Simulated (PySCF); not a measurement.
# C2H10AlBO: core binding energies at several levels of theory, part 3 of 4

PySCF 2.14.0. Atoms count from 0. The steps go on from the part before.

**8. X-ray photoelectron lines: SCAN, X2C**

The job: settings as JSON, then the geometry in Å.

```
{"job": {"kind": "xps", "basis": "pcX-1"}, "charge": 0, "multiplicity": 1}
B     -0.848024    -0.309994    -1.531085
C     -0.905926    -0.717547     0.033445
O      0.307240    -0.093714     0.554360
C      0.543538    -0.084492     1.946423
Al     0.905392     0.948741    -0.938876
H     -0.853098     0.957870    -1.581337
H     -1.727637    -0.654682    -2.284246
H     -0.841530    -1.800859     0.226558
H     -1.763276    -0.304089     0.591202
H      1.498369     0.426932     2.123909
H      0.605213    -1.119025     2.317394
H     -0.264975     0.452101     2.467826
H      0.752188     2.472941    -0.481307
H      0.244910    -0.696466    -1.970475
H      2.332643     0.503904    -1.480575
```

Method: delta-SCF UKS SCAN, pcX-1 on the ionised atom, pcseg-1 elsewhere, spin-free X2C.

Output:

```text
ground state, core basis on atom 0 (B), 134 functions
  cycle   1  E = -424.99252494  |g| = 4.91e-01
  cycle   2  E = -424.95890059  |g| = 6.36e-01
  cycle   3  E = -425.05357318  |g| = 1.35e-01
  cycle   4  E = -425.05704497  |g| = 3.54e-02
  cycle   5  E = -425.05734484  |g| = 9.99e-03
  cycle   6  E = -425.05736489  |g| = 4.77e-03
  cycle   7  E = -425.05736854  |g| = 1.22e-03
  cycle   8  E = -425.05737000  |g| = 1.64e-04
  E(ground) = -425.09704896 Eh
hole in B 1s of atom 0
  cycle   1  E = -417.50216365  |g| = 1.18e+00
  cycle   2  E = -416.83329392  |g| = 1.49e+00
  cycle   3  E = -417.87981670  |g| = 2.56e-01
  cycle   4  E = -417.91778842  |g| = 9.06e-02
  cycle   5  E = -417.92066063  |g| = 5.32e-02
  cycle   6  E = -417.92176153  |g| = 1.01e-02
  cycle   7  E = -417.92180674  |g| = 6.67e-03
  cycle   8  E = -417.92183464  |g| = 1.75e-03
  cycle   9  E = -417.92183964  |g| = 9.40e-04
  cycle  10  E = -417.92184104  |g| = 4.33e-04
  E(ion) = -417.96304261 Eh   <S^2> = 0.7722   hole on atom = 1.000   binding energy = 194.126 eV
ground state, core basis on atom 1 (C), 134 functions
  cycle   1  E = -425.05899308  |g| = 2.90e-02
  cycle   2  E = -425.05886423  |g| = 3.47e-02
  cycle   3  E = -425.05914614  |g| = 4.21e-03
  cycle   4  E = -425.05914733  |g| = 2.68e-03
  cycle   5  E = -425.05914915  |g| = 5.83e-04
  cycle   6  E = -425.05914921  |g| = 1.17e-04
  E(ground) = -425.09749323 Eh
hole in C 1s of atom 1
  cycle   1  E = -413.76955571  |g| = 1.50e+00
  cycle   2  E = -411.22118240  |g| = 2.40e+00
  cycle   3  E = -414.02623078  |g| = 8.15e-01
  cycle   4  E = -414.24380733  |g| = 4.59e-01
  cycle   5  E = -414.32087190  |g| = 1.19e-01
  cycle   6  E = -414.32608962  |g| = 2.32e-02
  cycle   7  E = -414.32644312  |g| = 6.88e-03
  cycle   8  E = -414.32648548  |g| = 3.17e-03
  cycle   9  E = -414.32649642  |g| = 1.61e-03
  cycle  10  E = -414.32649836  |g| = 5.92e-04
  cycle  11  E = -414.32649892  |g| = 2.09e-04
  E(ion) = -414.36424236 Eh   <S^2> = 0.7742   hole on atom = 1.000   binding energy = 292.067 eV
ground state, core basis on atom 2 (O), 134 functions
  cycle   1  E = -425.06250613  |g| = 3.76e-02
  cycle   2  E = -425.06228425  |g| = 4.31e-02
  cycle   3  E = -425.06277060  |g| = 4.78e-03
  cycle   4  E = -425.06277417  |g| = 1.90e-03
  cycle   5  E = -425.06277472  |g| = 2.69e-04
  E(ground) = -425.09877846 Eh
hole in O 1s of atom 2
  cycle   1  E = -404.38821343  |g| = 2.23e+00
  cycle   2  E = -401.83544948  |g| = 2.82e+00
  cycle   3  E = -404.84411533  |g| = 8.21e-01
  cycle   4  E = -405.17561807  |g| = 2.65e-01
  cycle   5  E = -405.20221154  |g| = 1.10e-01
  cycle   6  E = -405.20689556  |g| = 8.11e-03
  cycle   7  E = -405.20692047  |g| = 5.22e-03
  cycle   8  E = -405.20693786  |g| = 1.34e-03
  cycle   9  E = -405.20693815  |g| = 3.35e-04
  E(ion) = -405.24451116 Eh   <S^2> = 0.7624   hole on atom = 1.000   binding energy = 540.262 eV
ground state, core basis on atom 3 (C), 134 functions
  cycle   1  E = -425.05897417  |g| = 3.36e-02
  cycle   2  E = -425.05875866  |g| = 4.38e-02
  cycle   3  E = -425.05918744  |g| = 5.89e-03
  cycle   4  E = -425.05919246  |g| = 5.12e-03
  cycle   5  E = -425.05919504  |g| = 3.80e-04
  E(ground) = -425.09735373 Eh
hole in C 1s of atom 3
  cycle   1  E = -413.73293211  |g| = 1.49e+00
  cycle   2  E = -411.32347938  |g| = 2.37e+00
  cycle   3  E = -413.98435431  |g| = 8.19e-01
  cycle   4  E = -414.20770581  |g| = 4.32e-01
  cycle   5  E = -414.27519213  |g| = 1.15e-01
  cycle   6  E = -414.27980774  |g| = 2.56e-02
  cycle   7  E = -414.28019966  |g| = 6.25e-03
  cycle   8  E = -414.28022744  |g| = 3.28e-03
  cycle   9  E = -414.28023791  |g| = 1.80e-03
  cycle  10  E = -414.28024046  |g| = 6.36e-04
  cycle  11  E = -414.28024049  |g| = 2.97e-04
  E(ion) = -414.31793620 Eh   <S^2> = 0.7735   hole on atom = 1.000   binding energy = 293.323 eV
ground state, core basis on atom 4 (Al), 146 functions
  cycle   1  E = -425.13450337  |g| = 1.59e-01
  cycle   2  E = -425.13442874  |g| = 5.77e-02
  cycle   3  E = -425.13464945  |g| = 3.73e-02
  cycle   4  E = -425.13497509  |g| = 7.65e-03
  cycle   5  E = -425.13498535  |g| = 9.65e-04
  cycle   6  E = -425.13498680  |g| = 1.30e-04
  E(ground) = -425.13707506 Eh
hole in Al 1s of atom 4
  cycle   1  E = -366.53933198  |g| = 3.97e+00
  cycle   2  E = -366.83297315  |g| = 1.92e+00
  cycle   3  E = -367.35994246  |g| = 5.14e-01
  cycle   4  E = -367.50623345  |g| = 2.18e-01
  cycle   5  E = -367.53988397  |g| = 4.56e-02
  cycle   6  E = -367.54092796  |g| = 2.33e-02
  cycle   7  E = -367.54117718  |g| = 8.25e-03
  cycle   8  E = -367.54120156  |g| = 3.48e-03
  cycle   9  E = -367.54120658  |g| = 8.21e-04
  cycle  10  E = -367.54120673  |g| = 2.38e-04
  E(ion) = -367.54663116 Eh   <S^2> = 0.7520   hole on atom = 1.000   binding energy = 1567.116 eV
hole in Al 2p of atom 4
  cycle   1  E = -421.88541539  |g| = 1.08e+00
  cycle   2  E = -421.87956965  |g| = 8.81e-01
  cycle   3  E = -422.13924360  |g| = 1.83e-01
  cycle   4  E = -422.16155608  |g| = 6.53e-02
  cycle   5  E = -422.16378228  |g| = 3.48e-02
  cycle   6  E = -422.16429619  |g| = 1.02e-02
  cycle   7  E = -422.16432619  |g| = 4.49e-03
  cycle   8  E = -422.16433659  |g| = 6.99e-04
  cycle   9  E = -422.16433717  |g| = 2.29e-04
  E(ion) = -422.17382451 Eh   <S^2> = 0.7517   hole on atom = 1.004   binding energy = 80.634 eV
  2p3/2 = 80.653 eV   2p1/2 = 81.151 eV
```

It took 31 s on 1 thread of Arm Neoverse V2, shared host; peak memory 0.51 GiB.

The holes in one table. −ε is the ground-state orbital energy:

| hole | stands for | ΔSCF (eV; 2p as the shell's mean) | −ε (eV) | ⟨S²⟩ |
| --- | --- | --- | --- | --- |
| B1s on B0 | B0 | 194.13 | 178.6 | 0.772 |
| C1s on C1 | C1 | 292.07 | 274.8 | 0.774 |
| O1s on O2 | O2 | 540.26 | 518.6 | 0.762 |
| C1s on C3 | C3 | 293.32 | 275.8 | 0.774 |
| Al1s on Al4 | Al4 | 1567.12 | 1518.4 | 0.752 |
| Al2p on Al4 | Al4 | 80.82 | 70.9 | 0.752 |

With the spin-orbit splitting: Al4 2p3/2 80.65, 2p1/2 81.15 eV. The table gives each 2p level as the mean over the whole 2p shell (two parts 2p3/2, one part 2p1/2), which differs a little from the single hole in the log.

**9. Core-electron binding energies: SCAN, X2C**

The job, as its differences from that of step 8:

```diff
@@ -1,2 +1,2 @@
-{"job": {"kind": "xps", "basis": "pcX-1"}, "charge": 0, "multiplicity": 1}
+{"job": {"kind": "xps", "basis": "def2-TZVP"}, "charge": 0, "multiplicity": 1}
 B     -0.848024    -0.309994    -1.531085
```

With the program's defaults for keys left out, this is: delta-SCF UKS SCAN, def2-TZVP on the ionised atom, pcseg-1 elsewhere, spin-free X2C.

Output:

```text
ground state, core basis on atom 0 (B), 141 functions
  cycle   1  E = -425.00460572  |g| = 4.97e-01
  cycle   2  E = -424.96727022  |g| = 6.52e-01
  cycle   3  E = -425.06757571  |g| = 1.34e-01
  cycle   4  E = -425.07102517  |g| = 3.72e-02
  cycle   5  E = -425.07136839  |g| = 1.02e-02
  cycle   6  E = -425.07139373  |g| = 4.04e-03
  cycle   7  E = -425.07139738  |g| = 6.09e-04
  cycle   8  E = -425.07139983  |g| = 1.37e-04
  E(ground) = -425.11093145 Eh
hole in B 1s of atom 0
  cycle   1  E = -417.51284295  |g| = 1.15e+00
  cycle   2  E = -416.88113960  |g| = 1.38e+00
  cycle   3  E = -417.86606260  |g| = 2.88e-01
  cycle   4  E = -417.91755692  |g| = 9.13e-02
  cycle   5  E = -417.91988123  |g| = 6.10e-02
  cycle   6  E = -417.92134908  |g| = 9.44e-03
  cycle   7  E = -417.92139679  |g| = 5.40e-03
  cycle   8  E = -417.92142406  |g| = 1.78e-03
  cycle   9  E = -417.92143039  |g| = 1.03e-03
  cycle  10  E = -417.92143060  |g| = 4.02e-04
  E(ion) = -417.96304301 Eh   <S^2> = 0.7699   hole on atom = 1.000   binding energy = 194.504 eV
ground state, core basis on atom 1 (C), 141 functions
  cycle   1  E = -425.07845512  |g| = 1.84e-02
  cycle   2  E = -425.07843761  |g| = 1.83e-02
  cycle   3  E = -425.07853671  |g| = 3.78e-03
  cycle   4  E = -425.07854112  |g| = 1.24e-03
  cycle   5  E = -425.07854049  |g| = 3.26e-04
  E(ground) = -425.11717046 Eh
hole in C 1s of atom 1
  cycle   1  E = -413.78771048  |g| = 1.47e+00
  cycle   2  E = -411.25245860  |g| = 2.26e+00
  cycle   3  E = -413.98872948  |g| = 8.62e-01
  cycle   4  E = -414.24005771  |g| = 4.71e-01
  cycle   5  E = -414.32629583  |g| = 1.21e-01
  cycle   6  E = -414.33180213  |g| = 2.75e-02
  cycle   7  E = -414.33230561  |g| = 7.11e-03
  cycle   8  E = -414.33234896  |g| = 3.55e-03
  cycle   9  E = -414.33236062  |g| = 1.73e-03
  cycle  10  E = -414.33236473  |g| = 7.49e-04
  cycle  11  E = -414.33236536  |g| = 1.86e-04
  E(ion) = -414.37009259 Eh   <S^2> = 0.7731   hole on atom = 1.000   binding energy = 292.443 eV
ground state, core basis on atom 2 (O), 141 functions
  cycle   1  E = -425.10345885  |g| = 4.56e-02
  cycle   2  E = -425.10260230  |g| = 8.21e-02
  cycle   3  E = -425.10381494  |g| = 5.45e-03
  cycle   4  E = -425.10381789  |g| = 2.66e-03
  cycle   5  E = -425.10382239  |g| = 3.68e-04
  E(ground) = -425.14015392 Eh
hole in O 1s of atom 2
  cycle   1  E = -404.42487063  |g| = 2.15e+00
  cycle   2  E = -401.81778598  |g| = 2.63e+00
  cycle   3  E = -404.80045862  |g| = 8.93e-01
  cycle   4  E = -405.19967334  |g| = 2.61e-01
  cycle   5  E = -405.22235343  |g| = 1.23e-01
  cycle   6  E = -405.22847203  |g| = 7.72e-03
  cycle   7  E = -405.22850044  |g| = 4.46e-03
  cycle   8  E = -405.22851275  |g| = 1.38e-03
  cycle   9  E = -405.22851437  |g| = 3.62e-04
  E(ion) = -405.26589396 Eh   <S^2> = 0.7621   hole on atom = 1.000   binding energy = 540.806 eV
ground state, core basis on atom 3 (C), 141 functions
  cycle   1  E = -425.07652534  |g| = 7.38e-02
  cycle   2  E = -425.07419281  |g| = 1.35e-01
  cycle   3  E = -425.07745569  |g| = 5.34e-03
  cycle   4  E = -425.07746481  |g| = 1.51e-03
  cycle   5  E = -425.07746491  |g| = 5.46e-04
  cycle   6  E = -425.07746527  |g| = 9.94e-05
  E(ground) = -425.11599186 Eh
hole in C 1s of atom 3
  cycle   1  E = -413.75055114  |g| = 1.46e+00
  cycle   2  E = -411.35406792  |g| = 2.23e+00
  cycle   3  E = -413.95323404  |g| = 8.58e-01
  cycle   4  E = -414.20519768  |g| = 4.43e-01
  cycle   5  E = -414.28050600  |g| = 1.14e-01
  cycle   6  E = -414.28512342  |g| = 3.10e-02
  cycle   7  E = -414.28569483  |g| = 6.75e-03
  cycle   8  E = -414.28572619  |g| = 4.05e-03
  cycle   9  E = -414.28573938  |g| = 1.84e-03
  cycle  10  E = -414.28574192  |g| = 7.57e-04
  cycle  11  E = -414.28574307  |g| = 2.91e-04
  E(ion) = -414.32343655 Eh   <S^2> = 0.7723   hole on atom = 1.000   binding energy = 293.680 eV
ground state, core basis on atom 4 (Al), 143 functions
  cycle   1  E = -425.10042541  |g| = 4.41e-02
  cycle   2  E = -425.10045136  |g| = 3.63e-02
  cycle   3  E = -425.10072134  |g| = 6.69e-03
  cycle   4  E = -425.10073211  |g| = 2.21e-03
  cycle   5  E = -425.10073179  |g| = 8.52e-04
  cycle   6  E = -425.10073124  |g| = 2.02e-04
  E(ground) = -425.10387321 Eh
hole in Al 1s of atom 4
  cycle   1  E = -366.49339803  |g| = 2.90e+00
  cycle   2  E = -366.77803222  |g| = 1.61e+00
  cycle   3  E = -367.27334801  |g| = 4.14e-01
  cycle   4  E = -367.39609896  |g| = 1.30e-01
  cycle   5  E = -367.40730841  |g| = 3.72e-02
  cycle   6  E = -367.40814241  |g| = 9.78e-03
  cycle   7  E = -367.40818018  |g| = 4.37e-03
  cycle   8  E = -367.40818695  |g| = 2.13e-03
  cycle   9  E = -367.40818895  |g| = 5.11e-04
  cycle  10  E = -367.40818932  |g| = 1.58e-04
  E(ion) = -367.41430746 Eh   <S^2> = 0.7517   hole on atom = 1.000   binding energy = 1569.813 eV
hole in Al 2p of atom 4
  cycle   1  E = -421.84523261  |g| = 1.05e+00
  cycle   2  E = -421.83934660  |g| = 8.18e-01
  cycle   3  E = -422.08607166  |g| = 2.02e-01
  cycle   4  E = -422.11603993  |g| = 5.10e-02
  cycle   5  E = -422.11732170  |g| = 2.96e-02
  cycle   6  E = -422.11771728  |g| = 7.92e-03
  cycle   7  E = -422.11773800  |g| = 3.47e-03
  cycle   8  E = -422.11774322  |g| = 7.19e-04
  cycle   9  E = -422.11774350  |g| = 2.11e-04
  E(ion) = -422.12735637 Eh   <S^2> = 0.7512   hole on atom = 1.004   binding energy = 80.995 eV
  2p3/2 = 80.652 eV   2p1/2 = 81.140 eV
```

It took 35 s on 1 thread of Arm Neoverse V2, shared host; peak memory 0.5 GiB.

The holes in one table. −ε is the ground-state orbital energy:

| hole | stands for | ΔSCF (eV; 2p as the shell's mean) | −ε (eV) | ⟨S²⟩ |
| --- | --- | --- | --- | --- |
| B1s on B0 | B0 | 194.50 | 178.7 | 0.770 |
| C1s on C1 | C1 | 292.44 | 274.9 | 0.773 |
| O1s on O2 | O2 | 540.81 | 518.7 | 0.762 |
| C1s on C3 | C3 | 293.68 | 275.8 | 0.772 |
| Al1s on Al4 | Al4 | 1569.81 | 1519.0 | 0.752 |
| Al2p on Al4 | Al4 | 80.81 | 70.9 | 0.751 |

With the spin-orbit splitting: Al4 2p3/2 80.65, 2p1/2 81.14 eV. The table gives each 2p level as the mean over the whole 2p shell (two parts 2p3/2, one part 2p1/2), which differs a little from the single hole in the log.

[end of part 3 of 4]
